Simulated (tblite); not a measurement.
# CH5FSSn (SMILES FC[S][SnH3]) at GFN1-xTB

Wanted: a structure relaxation of CH5FSSn. The job is set up through a Python script.

The results are computed with tblite 0.8.0.

31 further runs of the same task are left out: 31 set aside as unsound or not needed.

## (1) The molecule

The species is CH5FSSn (9 atoms), meant as a singlet with charge 0. As SMILES, `FC[S][SnH3]`. The coordinates come from a PBE0-D4/def2-TZVP relaxation. This is a higher conformer, about 13 kJ/mol above the lowest found by a separate search. The run starts from this shape.

Bond lengths: F1–C2 1.369 Å, C2–S3 1.820 Å, S3–Sn4 2.401 Å, C2–H5 1.093 Å, C2–H6 1.093 Å, Sn4–H7 1.707 Å, Sn4–H8 1.698 Å, Sn4–H9 1.707 Å. Some angles: F1–C2–S3 108.0°, C2–S3–Sn4 98.1°, F1–C2–H5 108.2°, F1–C2–H6 108.3°, S3–C2–H5 110.7°, S3–C2–H6 110.7°, S3–Sn4–H7 108.9°, S3–Sn4–H8 105.2°, S3–Sn4–H9 108.8°, H5–C2–H6 110.8°.

## (2) A geometry optimisation at GFN1-xTB

The input, molecule.xyz:

```xyz
9

F      1.926100     2.041700    -0.723500
C      0.818200     1.293200    -0.431700
S      1.367100    -0.401900    -0.062000
Sn    -0.781200    -1.350500     0.436100
H      0.158800     1.304400    -1.302700
H      0.323800     1.737400     0.435400
H     -1.784400    -1.198300    -0.936800
H     -0.471500    -2.974500     0.822500
H     -1.468400    -0.497600     1.745600
```

The input, script.py:

```python
import json
import numpy as np
from tblite.interface import Calculator
from tblite.interface import symbols_to_numbers
from scipy.optimize import minimize

symbols = list(map(str, np.loadtxt("molecule.xyz", skiprows=2, usecols=0, dtype=str, ndmin=1)))
numbers = np.array(symbols_to_numbers(symbols))
positions = np.loadtxt("molecule.xyz", skiprows=2, usecols=(1, 2, 3), ndmin=2) / 0.52917721

calculator = Calculator("GFN1-xTB", numbers, positions, charge=0, uhf=0)
calculator.set("verbosity", 0)
calculator.set("accuracy", 0.01)
last, frames, energies, grads = [None], [], [], []

def fun(x):
    calculator.update(x.reshape(-1, 3))
    last[0] = calculator.singlepoint(last[0])
    return float(last[0].get('energy')), last[0].get('gradient').ravel()

def show(x):
    e, g = fun(x)
    frames.append(x.reshape(-1, 3).tolist())
    energies.append(e)
    grads.append(g.reshape(-1, 3).tolist())
    print(f"{len(energies) - 1:4d} {e:16.9f} {np.abs(g).max():12.3e} {np.linalg.norm(g):12.3e}")

print("step      energy/Eh       max grad     grad norm")
show(positions.ravel())
opt = minimize(fun, positions.ravel(), jac=True, method="BFGS", callback=show, options={"gtol": 3e-05, "maxiter": 500})
print("converged:", opt.success, "-", opt.message)
fun(opt.x)
res = last[0]
final = opt.x.reshape(-1, 3)
print("final geometry (angstrom)")
for s, p in zip(symbols, final * 0.529177210903):
    print(f"{s:<2} {p[0]:12.6f} {p[1]:12.6f} {p[2]:12.6f}")
print(f"total energy: {res.get('energy'):.8f} Eh")
eps = np.atleast_2d(res.get("orbital-energies")) * 27.211386
occ = np.atleast_2d(res.get("orbital-occupations"))
filled = occ.sum(axis=0) if eps.shape[0] == 1 else occ[0]
homo = np.nonzero(filled > 0.5)[0].max()
print(f"HOMO {eps[0, homo]:.4f} eV")
if homo + 1 < eps.shape[1]:
    print(f"LUMO {eps[0, homo + 1]:.4f} eV, gap {eps[0, homo + 1] - eps[0, homo]:.4f} eV")
mu = res.get("dipole") * 2.541746
print(f"|mu|: {np.linalg.norm(mu):.4f} D, components " + " ".join(f"{c:.4f}" for c in mu))
q = res.get("charges")
print("Charges:", " ".join(f"{s}{i + 1}={c:+.4f}" for i, (s, c) in enumerate(zip(symbols, q))))
out = {k: np.asarray(res.get(k)).tolist() for k in ("energy", "gradient", "charges", "dipole", "orbital-energies", "orbital-occupations")}
out.update(symbols=symbols, positions=(positions * 0.529177210903).tolist(), final=final.tolist(), frames=frames, step_energies=energies, grads=grads, success=bool(opt.success))
json.dump(out, open("results.json", "w"))
```

On the command line:

```sh
$ python script.py
```

What it wrote:

```text
step      energy/Eh       max grad     grad norm
   0    -16.135603375    9.153e-03    2.285e-02
   1    -16.136070918    8.457e-03    1.875e-02
   2    -16.136839982    6.654e-03    1.411e-02
   3    -16.137543129    8.339e-03    1.272e-02
   4    -16.137657916    4.758e-03    8.757e-03
   5    -16.137767800    1.962e-03    4.777e-03
   6    -16.137794083    2.094e-03    4.462e-03
   7    -16.137831820    1.670e-03    3.649e-03
   8    -16.137854921    1.367e-03    3.249e-03
   9    -16.137870893    1.308e-03    2.902e-03
  10    -16.137884125    8.898e-04    2.155e-03
  11    -16.137889824    6.296e-04    1.564e-03
  12    -16.137893694    6.916e-04    1.585e-03
  13    -16.137899817    1.257e-03    2.212e-03
  14    -16.137910077    1.889e-03    3.051e-03
  15    -16.137927016    2.233e-03    3.767e-03
  16    -16.137951809    1.938e-03    3.963e-03
  17    -16.137971056    1.644e-03    3.283e-03
  18    -16.137986174    1.204e-03    2.759e-03
  19    -16.138002265    2.127e-03    3.129e-03
  20    -16.138019355    2.685e-03    3.570e-03
  21    -16.138036416    2.136e-03    3.076e-03
  22    -16.138047008    8.531e-04    1.936e-03
  23    -16.138052289    6.492e-04    1.586e-03
  24    -16.138057030    9.117e-04    1.924e-03
  25    -16.138064580    1.493e-03    2.459e-03
  26    -16.138075837    1.731e-03    2.687e-03
  27    -16.138085545    1.221e-03    1.960e-03
  28    -16.138089607    4.348e-04    8.985e-04
  29    -16.138090630    2.066e-04    4.818e-04
  30    -16.138090933    1.765e-04    4.029e-04
  31    -16.138091220    1.276e-04    3.286e-04
  32    -16.138091425    1.423e-04    2.821e-04
  33    -16.138091565    1.094e-04    2.617e-04
  34    -16.138091680    1.186e-04    2.546e-04
  35    -16.138091816    1.138e-04    2.728e-04
  36    -16.138091992    1.685e-04    3.229e-04
  37    -16.138092212    2.118e-04    3.591e-04
  38    -16.138092418    1.662e-04    3.001e-04
  39    -16.138092528    7.405e-05    1.515e-04
  40    -16.138092554    2.271e-05    4.312e-05
converged: True - Optimization terminated successfully.
final geometry (angstrom)
F      1.980310     1.994652    -0.716913
C      0.834521     1.318717    -0.440548
S      1.304577    -0.383251    -0.060327
Sn    -0.790007    -1.350561     0.437430
H      0.197020     1.380733    -1.326688
H      0.359556     1.815035     0.410002
H     -1.827109    -1.286178    -0.856257
H     -0.447044    -2.923755     0.806814
H     -1.523325    -0.611491     1.729385
total energy: -16.13809255 Eh
HOMO -11.1848 eV
LUMO -5.8413 eV, gap 5.3436 eV
|mu|: 3.2415 D, components -3.1532 -0.5813 0.4762
Charges: F1=-0.2735 C2=+0.2566 S3=-0.1316 Sn4=+0.0179 H5=+0.0261 H6=+0.0261 H7=+0.0225 H8=+0.0333 H9=+0.0227
```

Wall time 1.4 s (1 thread of Intel Xeon at 2.70GHz, shared host).

Step by step:

```csv
step,energy from the first frame kept (eV),largest force (eV/Å)
0,0.0000,0.5251
2,-0.0337,0.3684
4,-0.0559,0.2597
6,-0.0596,0.1119
8,-0.0613,0.0823
10,-0.0621,0.0552
12,-0.0623,0.0431
14,-0.0628,0.1043
16,-0.0639,0.1076
18,-0.0648,0.0791
20,-0.0657,0.1396
22,-0.0665,0.0496
24,-0.0668,0.0475
26,-0.0673,0.0912
28,-0.0677,0.0269
30,-0.0677,0.0104
32,-0.0677,0.0098
34,-0.0677,0.0064
36,-0.0677,0.0094
38,-0.0677,0.0097
40,-0.0677,0.0013
```

After the run. Bond lengths: F1–C2 1.359 Å, C2–S3 1.806 Å, S3–Sn4 2.360 Å, C2–H5 1.093 Å, C2–H6 1.093 Å, Sn4–H7 1.659 Å, Sn4–H8 1.652 Å, Sn4–H9 1.659 Å. Some angles: F1–C2–S3 107.0°, C2–S3–Sn4 101.5°, F1–C2–H5 107.4°, F1–C2–H6 107.4°, S3–C2–H5 112.1°, S3–C2–H6 112.2°, S3–Sn4–H7 112.0°, S3–Sn4–H8 104.7°, S3–Sn4–H9 112.0°, H5–C2–H6 110.6°.

## (3) Results

Level: GFN1-xTB.

```
               quantity         value
total energy at the end  -16.13809 Eh
          dipole moment        3.24 D
            HOMO energy     -11.18 eV
            LUMO energy      -5.84 eV
          HOMO–LUMO gap       5.34 eV
```

At the final geometry: Bond lengths: F1–C2 1.359 Å, C2–S3 1.806 Å, S3–Sn4 2.360 Å, C2–H5 1.093 Å, C2–H6 1.093 Å, Sn4–H7 1.659 Å, Sn4–H8 1.652 Å, Sn4–H9 1.659 Å. Some angles: F1–C2–S3 107.0°, C2–S3–Sn4 101.5°, F1–C2–H5 107.4°, F1–C2–H6 107.4°, S3–C2–H5 112.1°, S3–C2–H6 112.2°, S3–Sn4–H7 112.0°, S3–Sn4–H8 104.7°, S3–Sn4–H9 112.0°, H5–C2–H6 110.6°. The optimisation took 40 steps and changed the energy by -0.068 eV.
